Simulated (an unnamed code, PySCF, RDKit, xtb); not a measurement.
# C2H7BN2S: which of the isomers drawn lies lowest?, part 2 of 2

A sample of isomers of C2H7BN2S is drawn. Aim: find which of them has the lowest free energy at 298.15 K, then its properties. The sample is small against all isomers, and the most stable one of this formula need not be in it.

xtb, the unnamed code and PySCF; isolated molecules. The steps go on from the part before.

### Step 12. The ranking

Energies in kcal/mol from c413d; G adds the thermal terms to the CCSD(T)/def2-SVP + MP2/def2-TZVPP - MP2/def2-SVP energy. The columns left of the relaxed level are at the tight-binding geometries.

```
 label                        SMILES     spin  r2SCAN-D4/def2-SVP  B3LYP-D3(BJ)/def2-SVP  HF/def2-SVP  MP2/def2-SVP  CCSD(T)/def2-SVP + MP2/def2-TZVPP - MP2/def2-SVP     G  share at equilibrium     T1
 c413d                     C=CSB(N)N  singlet                 0.0                    0.0          0.0           0.0                                               0.0   0.0               100.0 %  0.012
 c206d                     CC(=S)NBN  singlet                -1.1                   -1.6          2.9           0.1                                               4.2   5.4               < 0.1 %  0.018
c206dt  [CH3][C]([S])[NH][BH][NH2] ‡  triplet                66.6                   58.3         43.0          65.0                                              67.9  67.0               < 0.1 %  0.019
```

‡ marks the bonded skeleton alone, with all bonds drawn single: no Lewis structure was assigned that passes a check against the bond lengths.

Lowest found: c413d, `C=CSB(N)N`, a singlet. Bond lengths: C1–C2 1.338 Å, B3–N4 1.414 Å, B3–N5 1.415 Å, C2–S6 1.770 Å, B3–S6 1.860 Å, C1–H7 1.094 Å, C1–H8 1.093 Å, C2–H9 1.095 Å, N4–H10 1.012 Å, N4–H11 1.011 Å, N5–H12 1.011 Å, N5–H13 1.012 Å. Some angles: C1–C2–S6 123.9°, N4–B3–N5 123.5°, N4–B3–S6 116.1°, N5–B3–S6 120.4°, C2–S6–B3 102.5°, C1–C2–H9 120.7°, S6–C2–H9 115.3°, C2–C1–H7 122.0°, C2–C1–H8 120.4°, B3–N4–H10 123.5°.

```xyz
13

C     0.9164   -2.5224    2.8877
C     0.4125   -1.4387    2.2854
B     0.4240    1.0624    0.9556
N     0.3433    2.4714    1.0383
N     0.0391    0.3246   -0.1883
S     1.0808    0.1906    2.4620
H     1.8217   -2.4769    3.4997
H     0.4186   -3.4907    2.7896
H    -0.4947   -1.5086    1.6759
H     0.1464    3.0666    0.2438
H     0.4748    2.9744    1.9053
H     0.3077   -0.6402   -0.3257
H    -0.3652    0.7551   -1.0107
```

### Step 13. Density, orbitals and dipole (PBE0/def2-SVPD)

input.yaml

```yaml
crystal:
  periodic: [false, false, false]
  atoms:
    - {symbol: C, position_ang: [0.916400, -2.522386, 2.887704]}
    - {symbol: C, position_ang: [0.412452, -1.438707, 2.285375]}
    - {symbol: B, position_ang: [0.423954, 1.062404, 0.955572]}
    - {symbol: N, position_ang: [0.343300, 2.471400, 1.038291]}
    - {symbol: N, position_ang: [0.039081, 0.324618, -0.188267]}
    - {symbol: S, position_ang: [1.080782, 0.190594, 2.462038]}
    - {symbol: H, position_ang: [1.821687, -2.476875, 3.499678]}
    - {symbol: H, position_ang: [0.418554, -3.490652, 2.789585]}
    - {symbol: H, position_ang: [-0.494675, -1.508580, 1.675880]}
    - {symbol: H, position_ang: [0.146430, 3.066565, 0.243816]}
    - {symbol: H, position_ang: [0.474841, 2.974438, 1.905333]}
    - {symbol: H, position_ang: [0.307721, -0.640208, -0.325683]}
    - {symbol: H, position_ang: [-0.365202, 0.755094, -1.010687]}
basis:
  gaussian:
    orbitals: def2-SVPD
magnetization:
  spin_polarized: false
hamiltonian:
  xc: {name: PBE0}
output:
  forces: true
  orbitals: {seedname: orbitals}
```

Run with:

```bash
dft run input.yaml --threads 2 --pin off --max-ram 4350MiB --events-out events.jsonl --progress --plain --runs-dir runs
```

The log of the run, shortened:

```text
Warning: RAYON_NUM_THREADS=2 ignored (pool sized by the plan → 2); use --threads N
Functional definition: PBE0
  name "PBE0"
[...]
1570 factors; their error is unknown
[...]
mean field -16664.50497108 eV, -612.4092620800 hartree, gradient 3.1e-5 eV, S^2 0.000000; 0 other end points of the search recorded, 0 dependent functions left out
[...]
reference -16664.50501183 eV, -612.4092635775 hartree; 27, 27 occupied and 156, 156 virtual orbitals, 1570 factors
[...]
Atom 8 at    -0.494675    -1.508580     1.675880 Å, force     0.022985     0.008943     0.054002 eV/Å
Atom 9 at     0.146430     3.066565     0.243816 Å, force     0.030271    -0.100060     0.135376 eV/Å
Atom 10 at     0.474841     2.974438     1.905333 Å, force    -0.005392    -0.077984    -0.143002 eV/Å
Atom 11 at     0.307721    -0.640208    -0.325683 Å, force    -0.067746     0.133462     0.023485 eV/Å
Atom 12 at    -0.365202     0.755094    -1.010687 Å, force     0.071596    -0.067359     0.144301 eV/Å
Dipole moment:    -0.217112     0.168294    -0.473117 e Å
```

It took 5.7 s on 2 threads of Intel Xeon at 2.70GHz, shared host.

### Step 14. Electronic excitations (TD-PBE0/def2-SVPD)

An in-house driver calls PySCF's response routines at TD-PBE0/def2-SVPD; it has no typed input.

The log of the run:

```text
coarse grid: 11352 points
cycle   1  E = -612.2930980899  dE =  5.513e-01  |g| = 4.899e-01  |ddm| = 5.358e+00
cycle   2  E = -612.2726068002  dE =  2.049e-02  |g| = 5.916e-01  |ddm| = 1.227e+00
cycle   3  E = -612.3509948253  dE = -7.839e-02  |g| = 6.505e-02  |ddm| = 5.894e-01
cycle   4  E = -612.3520279218  dE = -1.033e-03  |g| = 2.636e-02  |ddm| = 1.480e-01
cycle   5  E = -612.3521885140  dE = -1.606e-04  |g| = 1.188e-02  |ddm| = 5.635e-02
cycle   6  E = -612.3522243150  dE = -3.580e-05  |g| = 1.670e-03  |ddm| = 1.738e-02
cycle   7  E = -612.3522249919  dE = -6.769e-07  |g| = 4.121e-04  |ddm| = 3.475e-03
final grid: 104960 points
cycle   8  E = -612.4092965517  dE = -2.628e-05  |g| = 1.011e-02  |ddm| = 1.064e-01
cycle   9  E = -612.4092769753  dE =  1.958e-05  |g| = 1.350e-02  |ddm| = 2.959e-02
cycle  10  E = -612.4093215375  dE = -4.456e-05  |g| = 6.131e-04  |ddm| = 1.658e-02
cycle  11  E = -612.4093216376  dE = -1.002e-07  |g| = 2.222e-04  |ddm| = 1.458e-03
cycle  12  E = -612.4093216477  dE = -1.005e-08  |g| = 1.081e-04  |ddm| = 4.309e-04
cycle  13  E = -612.4093216506  dE = -2.956e-09  |g| = 2.585e-05  |ddm| = 1.990e-04
cycle  14  E = -612.4093216508  dE = -1.611e-10  |g| = 8.380e-06  |ddm| = 3.996e-05
converged SCF energy = -612.4093216508

Static polarisability (au): isotropic 80.679, principal 56.261 73.358 112.418

Singlet excitations
state   eV       nm        f      main configurations
  1   5.4319    228.3   0.13106   H->L 0.79, H->L+1 0.16
  2   5.5011    225.4   0.08641   H->L+1 0.77, H->L 0.12
  3   5.6848    218.1   0.05186   H->L+2 0.85
  4   6.2097    199.7   0.00146   H-1->L+1 0.57, H-1->L 0.40
  5   6.4723    191.6   0.00767   H-1->L 0.58, H-1->L+1 0.39
  6   6.5294    189.9   0.00858   H->L+3 0.95
  7   6.6459    186.6   0.02439   H->L+4 0.91
  8   6.9191    179.2   0.02404   H->L+5 0.43, H->L+6 0.36, H->L+7 0.11

Triplet excitations (Tamm-Dancoff, eV): 3.7366 5.3284 5.4022
```

The roots found:

```
excited state  energy (eV)  strength
            1        5.432    0.1311
            2        5.501    0.0864
            3        5.685    0.0519
            4        6.210    0.0015
            5        6.472    0.0077
            6        6.529    0.0086
            7        6.646    0.0244
            8        6.919    0.0240
```

### Step 15. NMR shieldings (GIAO PBE0/pcSseg-1)

An in-house driver calls PySCF's response routines at GIAO PBE0/pcSseg-1; it has no typed input.

The log of the run:

```text
coarse grid: 11352 points
cycle   1  E = -612.5304032680  dE =  6.069e-01  |g| = 5.083e-01  |ddm| = 3.196e+00
cycle   2  E = -612.5154141198  dE =  1.499e-02  |g| = 5.951e-01  |ddm| = 7.807e-01
cycle   3  E = -612.5900735405  dE = -7.466e-02  |g| = 7.048e-02  |ddm| = 4.180e-01
cycle   4  E = -612.5912192292  dE = -1.146e-03  |g| = 3.096e-02  |ddm| = 9.846e-02
cycle   5  E = -612.5914299216  dE = -2.107e-04  |g| = 1.233e-02  |ddm| = 3.174e-02
cycle   6  E = -612.5914668994  dE = -3.698e-05  |g| = 1.890e-03  |ddm| = 1.082e-02
cycle   7  E = -612.5914676388  dE = -7.394e-07  |g| = 2.839e-04  |ddm| = 1.599e-03
final grid: 104960 points
cycle   8  E = -612.6218129339  dE = -2.344e-05  |g| = 1.037e-02  |ddm| = 2.736e-02
cycle   9  E = -612.6217957230  dE =  1.721e-05  |g| = 1.356e-02  |ddm| = 1.801e-02
cycle  10  E = -612.6218371873  dE = -4.146e-05  |g| = 6.085e-04  |ddm| = 1.087e-02
cycle  11  E = -612.6218372841  dE = -9.681e-08  |g| = 2.176e-04  |ddm| = 8.130e-04
cycle  12  E = -612.6218372937  dE = -9.599e-09  |g| = 9.844e-05  |ddm| = 2.508e-04
cycle  13  E = -612.6218372959  dE = -2.277e-09  |g| = 2.684e-05  |ddm| = 9.001e-05
cycle  14  E = -612.6218372961  dE = -1.777e-10  |g| = 8.223e-06  |ddm| = 2.702e-05
converged SCF energy = -612.6218372961

GIAO shielding tensors (ppm)
atom      isotropic    diamagn.    paramagn.     s11        s22        s33       span
  0 C       61.362     252.238    -190.876    -56.488     83.541    157.032    213.520
  1 C       42.385     260.631    -218.246    -70.548     52.588    145.115    215.662
  2 B       71.713     193.813    -122.099     48.521     62.643    103.976     55.455
  3 N      201.702     315.801    -114.099    152.681    204.936    247.491     94.810
  4 N      201.883     320.169    -118.286    157.959    209.666    238.024     80.065
  5 S      508.523    1057.737    -549.214    339.658    507.286    678.626    338.967
  6 H       25.666      29.247      -3.581     22.186     24.304     30.507      8.321
  7 H       25.745      29.149      -3.404     21.932     24.675     30.627      8.695
  8 H       24.914      33.889      -8.975     21.917     23.461     29.364      7.446
  9 H       29.092      30.484      -1.392     22.839     25.735     38.701     15.862
 10 H       28.992      28.863       0.129     22.372     27.347     37.257     14.886
 11 H       29.305      34.012      -4.707     22.365     28.695     36.855     14.491
 12 H       29.058      32.897      -3.838     22.920     25.702     38.552     15.632
```

Isotropic shieldings (absolute, not shifts):

```
atoms  shielding (ppm)
   C1             61.4
   C2             42.4
   B3             71.7
   N4            201.7
   N5            201.9
   S6            508.5
   H7            25.67
   H8            25.74
   H9            24.91
  H10            29.09
  H11            28.99
  H12            29.30
  H13            29.06
```

### Step 16. The cation at the same geometry (PBE0/def2-SVPD)

input.yaml: that of step 13 with these lines changed.

```diff
@@ -1 +1,3 @@
+basis:
+  gaussian: {orbitals: def2-SVPD}
 crystal:
@@ -7,3 +9,3 @@
     - {symbol: N, position_ang: [0.343300, 2.471400, 1.038291]}
-    - {symbol: N, position_ang: [0.039081, 0.324618, -0.188267]}
+    - {symbol: "N", position_ang: [0.039081, 0.324618, -0.188267]}
     - {symbol: S, position_ang: [1.080782, 0.190594, 2.462038]}
@@ -16,11 +18,4 @@
     - {symbol: H, position_ang: [-0.365202, 0.755094, -1.010687]}
-basis:
-  gaussian:
-    orbitals: def2-SVPD
-magnetization:
-  spin_polarized: false
-hamiltonian:
-  xc: {name: PBE0}
-output:
-  forces: true
-  orbitals: {seedname: orbitals}
+total_charge: 1
+magnetization: {spin_polarized: true, initial_magnetization: 1}
+hamiltonian: {xc: {name: PBE0}}
```

Run with:

```bash
dft run input.yaml --threads 2 --pin off --max-ram 4350MiB --events-out events.jsonl --progress --plain --runs-dir runs
```

The log of the run, shortened:

```text
Warning: RAYON_NUM_THREADS=2 ignored (pool sized by the plan → 2); use --threads N
[... 2 set-up lines as earlier in the session ...]
[...]
1570 factors; their error is unknown
[...]
mean field -16656.34411000 eV, -612.1093559668 hartree, gradient 2.2e-5 eV, S^2 0.769281; 3 other end points of the search recorded, 0 dependent functions left out
reference -16656.34415333 eV, -612.1093575594 hartree; 27, 26 occupied and 156, 157 virtual orbitals, 1570 factors
Total energy: -16656.34415333 eV, -612.1093575594 hartree
```

It took 12 s on 2 threads of Intel Xeon at 2.70GHz, shared host; peak memory 0.65 GiB.

Difference from the parent: 8.16 eV.

### Step 17. The anion at the same geometry (PBE0/def2-SVPD)

input.yaml

```yaml
crystal:
  periodic: [false, false, false]
  atoms:
    - symbol: C
      position_ang: [0.916400, -2.522386, 2.887704]
    - symbol: C
      position_ang: [0.412452, -1.438707, 2.285375]
    - symbol: B
      position_ang: [0.423954, 1.062404, 0.955572]
    - symbol: N
      position_ang: [0.343300, 2.471400, 1.038291]
    - symbol: "N"
      position_ang: [0.039081, 0.324618, -0.188267]
    - symbol: S
      position_ang: [1.080782, 0.190594, 2.462038]
    - symbol: H
      position_ang: [1.821687, -2.476875, 3.499678]
    - symbol: H
      position_ang: [0.418554, -3.490652, 2.789585]
    - symbol: H
      position_ang: [-0.494675, -1.508580, 1.675880]
    - symbol: H
      position_ang: [0.146430, 3.066565, 0.243816]
    - symbol: H
      position_ang: [0.474841, 2.974438, 1.905333]
    - symbol: H
      position_ang: [0.307721, -0.640208, -0.325683]
    - symbol: H
      position_ang: [-0.365202, 0.755094, -1.010687]
basis:
  gaussian:
    orbitals: def2-SVPD
total_charge: -1
magnetization:
  spin_polarized: true
  initial_magnetization: 1
hamiltonian:
  xc: {name: PBE0}
scf:
  lower_state_search: off
```

Run with:

```bash
dft run input.yaml --threads 2 --pin off --max-ram 4350MiB --events-out events.jsonl --progress --plain --runs-dir runs
```

The log of the run, shortened:

```text
Warning: RAYON_NUM_THREADS=2 ignored (pool sized by the plan → 2); use --threads N
[... 2 set-up lines as earlier in the session ...]
[...]
1570 factors; their error is unknown
[...]
a density is far from that of the atoms, so the factors are made again for it
1851 factors; integrals over basis functions are off by at most 8.7e-4 eV
mean field -16663.42087171 eV, -612.3694221630 hartree, gradient 1.8e-6 eV, S^2 0.750270; 0 other end points of the search recorded, 0 dependent functions left out
reference -16663.42091456 eV, -612.3694237377 hartree; 28, 27 occupied and 155, 156 virtual orbitals, 1851 factors
Total energy: -16663.42091456 eV, -612.3694237377 hartree
Checks for a lower state left out: stability, starts, cluster_reference, orbital_swaps, neighbouring_geometries, increment
```

Wall time 11 s (2 threads of Intel Xeon at 2.70GHz, shared host).

Parent less the species with the added electron: -1.08 eV. The extra electron isn't bound at this geometry, so the number measures the basis, not the molecule.

### Step 18. The triplet at the same geometry (PBE0/def2-SVPD)

input.yaml: that of step 17 with these lines changed.

```diff
@@ -9,5 +9,5 @@
       position_ang: [0.423954, 1.062404, 0.955572]
+    - symbol: "N"
+      position_ang: [0.343300, 2.471400, 1.038291]
     - symbol: N
-      position_ang: [0.343300, 2.471400, 1.038291]
-    - symbol: "N"
       position_ang: [0.039081, 0.324618, -0.188267]
@@ -32,9 +32,6 @@
     orbitals: def2-SVPD
-total_charge: -1
 magnetization:
   spin_polarized: true
-  initial_magnetization: 1
+  initial_magnetization: 2
 hamiltonian:
-  xc: {name: PBE0}
-scf:
-  lower_state_search: off
+  xc: pbe0
```

Run with:

```bash
dft run input.yaml --threads 2 --pin off --max-ram 4350MiB --events-out events.jsonl --progress --plain --runs-dir runs
```

The log of the run, shortened:

```text
Warning: RAYON_NUM_THREADS=2 ignored (pool sized by the plan → 2); use --threads N
[... 2 set-up lines as earlier in the session ...]
[...]
1570 factors; their error is unknown
[...]
mean field -16660.77412327 eV, -612.2721559517 hartree, gradient 2.3e-5 eV, S^2 2.009306; 0 other end points of the search recorded, 0 dependent functions left out
reference -16660.77416453 eV, -612.2721574681 hartree; 28, 26 occupied and 155, 157 virtual orbitals, 1570 factors
Total energy: -16660.77416453 eV, -612.2721574681 hartree
```

It took 7.5 s on 2 threads of Intel Xeon at 2.70GHz, shared host; peak memory 0.64 GiB.

It lies 3.73 eV above the singlet.

### Step 19. Outcome

What follows sums up all 2 parts.

| quantity | value |
| --- | --- |
| lowest structure found | C=CSB(N)N, singlet |
| next finalist | CC(=S)NBN, singlet, 5.4 kcal/mol higher in G |
| share at equilibrium, among the finalists | 100.0 % |
| funnel | 13 starts, 10 minima at GFN2-xTB, 6 screening runs, 3 relaxed, 3 ranked |
| dipole moment (PBE0/def2-SVPD) | 2.63 D |
| HOMO energy (PBE0/def2-SVPD) | -6.23 eV |
| LUMO energy (PBE0/def2-SVPD) | -0.01 eV |
| HOMO–LUMO gap (PBE0/def2-SVPD) | 6.22 eV |
| lowest excitation (TD-PBE0/def2-SVPD) | 5.43 eV (f = 0.131) |
| lowest triplet excitation, same level, Tamm-Dancoff | 3.74 eV |
| vertical ionisation energy | 8.16 eV |
| vertical electron affinity | -1.08 eV (unbound: the value depends on the basis) |
| vertical triplet less singlet | +3.73 eV |

`C=CSB(N)N` comes out lowest. Among the finalists first place is clear (5.4 kcal/mol); structures outside the list aren't covered. HF/def2-SVP and MP2/def2-SVP already put its bonding pattern lowest among the structures in one piece; r2SCAN-D4/def2-SVP and B3LYP-D3(BJ)/def2-SVP favour the singlet CC(=S)NBN. 2 minima inside the window were never screened. The search is not exhaustive (a finite list of starts, one conformer a finalist), so a lower isomer can't be ruled out. Only 4 drawn patterns were tried, so whole families of isomers are missing, and the result ranks this sample alone.
